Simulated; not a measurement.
**GaSn: relaxation of cell and atoms with PBEsol**

The system is GaSn.

```
CELL_PARAMETERS angstrom
0.00000 2.90288 3.09822
2.72925 0.00000 3.09822
2.72925 2.90288 0.00000
ATOMIC_POSITIONS crystal
Ga 0.50000 0.50000 0.50000
Sn 0.00000 0.00000 0.00000
```

The cell was built by a generator and needn't be a form met in nature.

| Quantity | Value |
| --- | --- |
| Program | unnamed code |
| Task | relaxation of cell and atoms |
| Functional | PBEsol |
| Potentials or basis | built-in PAW |
| Cutoff | 420 eV (not typed: the program's choice for these potentials) |
| k mesh | 8 × 8 × 8 |
| Occupations | fermi-dirac, width 0.05 eV |
| Spin | no spin polarisation |
| Target pressure | 20 GPa |
| Target pressure (GPa) | 20 |

| Property | Result |
| --- | --- |
| Relaxed volume | 18.61 Å³/atom |
| Relaxed cell | a = 3.748 Å, b = 3.748 Å, c = 3.748 Å, α = 60.00°, β = 60.00°, γ = 60.00° |
| Space group after relaxing (to 0.05 Å) | Fm-3m (No. 225) |
| Energy change on relaxing (the enthalpy is what falls) | +159.3 meV/atom |
| Ionic steps | 8 |
| Pressure after relaxing | 20.0 GPa |
| Band gap on the k mesh | none (metal or under the smearing width) |

Step by step:
| step | energy change (eV) | largest force (eV/Å) | volume (Å³) |
| --- | --- | --- | --- |
| 1 | 0.0000 | 0.0000 | 49.09 |
| 2 | -0.0050 | 0.0000 | 43.71 |
| 3 | 0.1335 | 0.0000 | 39.66 |
| 4 | 0.2093 | 0.0000 | 38.22 |
| 5 | 0.3017 | 0.0000 | 37.35 |
| 6 | 0.3168 | 0.0000 | 37.23 |
| 7 | 0.3165 | 0.0000 | 37.23 |
| 8 | 0.3187 | 0.0000 | 37.23 |

Final structure:
```yaml
crystal:
  lattice:
    - [0.00000, 2.65019, 2.65029]
    - [2.65018, 0.00000, 2.65029]
    - [2.65018, 2.65019, 0.00000]
  atoms:
    - { symbol: Ga, position: [0.50000, 0.50000, 0.50000] }
    - { symbol: Sn, position: [0.00000, 0.00000, 0.00000] }
```

Levels at points of the mesh, in eV from the Fermi level:
```
             k point  band 12  band 13  band 14  band 15  band 16  band 17
  (0.00, 0.00, 0.00)     1.50     1.50     1.50     4.35     7.40     7.40
 (0.00, 0.00, -0.50)    -8.37     2.35     2.35     2.76     2.76     4.30
(0.00, -0.50, -0.50)    -6.00    -2.31    -2.22    -2.22     3.12    12.42
(-0.50, 0.00, -0.50)    -6.00    -2.31    -2.22    -2.22     3.12    12.42
(-0.50, -0.50, 0.00)    -6.00    -2.31    -2.22    -2.22     3.12    12.42
```

Wall time 18 s on 2 threads of Arm Neoverse V2, on a shared host, peak memory 0.4 GiB.

Caveat: the volume moved by over 15 %; the plane-wave basis is chosen anew once the cell has moved, so the energies of steps on either side of that aren't comparable; the PAW data sets come from PBE, with cores solved anew for the run's functional, which leaves a small shift of forces and pressure.
